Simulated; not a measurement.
AlPt, space group Pm-3m, a series of slab calculations

Program: the program's Python interface.

`alpt_layers.py`:
```python
"""Surface of AlPt against the number of layers."""

from dataclasses import dataclass

import dft as az
from ase import Atoms
from ase.build import surface
import numpy as np
from tabulate import tabulate


@dataclass
class RunConfig:
    filling: str = "fermi_dirac"
    smearing_width: float = 0.15
    cutoff: int = 470
    kgrid: tuple[int, ...] = (4, 6, 1)


settings = RunConfig()

atoms = Atoms(
    ["Al", "Pt"],
    scaled_positions=[
        (0.0, 0.0, 0.0),
        (0.5, 0.5, 0.5),
    ],
    cell=[
        (3.091546, 0.0, 0.0),
        (0.0, 3.091546, 0.0),
        (0.0, 0.0, 3.091546),
    ],
    pbc=True,
)
# the plane is named in the basis of this cell
rows = []
for value in [3, 4, 5, 6]:
    slab = surface(atoms, (1, 1, 0), value, vacuum=6.0)
    slab.pbc = True
    setup = (
        az.Crystal.from_ase(slab).calculation()
        .occupations(settings.filling, width=settings.smearing_width)
        .eigensolver("davidson", mixed_precision=False)
        .functional(az.Functional.PBESOL)
        .basis(settings.cutoff)
        .kpoints(*settings.kgrid)
        .electric_field(axis=3, dipole_correction=True)
    )
    data = setup.run(threads=1, backend="cpu").report
    face = data["work_function"]
    rows.append((value, len(slab), data["free_energy_ev"], face["dipole_moment_e_ang"], face.get("phi_plus_ev"), face.get("phi_minus_ev")))

print(tabulate(rows, headers=["layers", "atoms", "F (eV)", "dipole (e A)", "phi upper (eV)", "phi lower (eV)"], floatfmt=".4f", missingval="-"))
# the slope is the bulk energy, the intercept twice the surface energy
slope, intercept = np.polyfit([row[1] for row in rows[1:]], [row[2] for row in rows[1:]], 1)
area = np.linalg.norm(np.cross(slab.cell[0], slab.cell[1]))
print(f"bulk {slope:.4f} eV/atom, mean surface energy {intercept / (2 * area) * 16.02177:.3f} J/m^2")
```

`python alpt_layers.py` gives:
```text
RunWarning: efield: at this solve's end the planar-averaged density reaches 3.44e-5 e/Å³ inside the ramp window [0.8889, 0.1111] (bound 1e-5 e/Å³); the window's nearer edge stands 4.18 Å from this [...]
  layers    atoms       F (eV)    dipole (e A)    phi upper (eV)    phi lower (eV)
--------  -------  -----------  --------------  ----------------  ----------------
       3        6  -38728.3905          0.0000            5.1013            5.1014
       4        8  -51638.6341         -0.0000            5.0705            5.0707
       5       10  -64548.8691          0.0000            5.1091            5.1094
       6       12  -77459.0911         -0.0000            5.1141            5.1141
bulk -6455.1143 eV/atom, mean surface energy 1.350 J/m^2
```
(Warnings from the package without file and line, shortened, repeats left out.)

Notes:
- These settings explore the input space; cutoff and mesh may be short of convergence.
- The run is spin-unpolarised.
- The density doesn't vanish in the vacuum (a short gap or a low cutoff), which blurs the vacuum level.
- The mesh is modest for a metal, so energies can be off by several to tens of meV an atom and pressures by half a GPa or more; differences at equal mesh fare better.
- The smearing is wide enough that free energy and stress hold a thermal part of the electrons.
- Spin-orbit coupling, which matters for elements this heavy, is left out.
- The structure comes from a database of computed cells and needn't be a stable or known phase.
- The slabs are thin, unrelaxed cuts of the structure as given, on a modest mesh, so the surface energy isn't converged; Miller indices refer to the cell as typed, and unlike faces give only a mean.
- Run time: 40 s on 1 thread of Intel(R) Xeon(R) 6975P-C (Granite Rapids) (shared host), peak memory 0.81 GiB.

(Lines on the test bed's own set-up are left out of the output.)
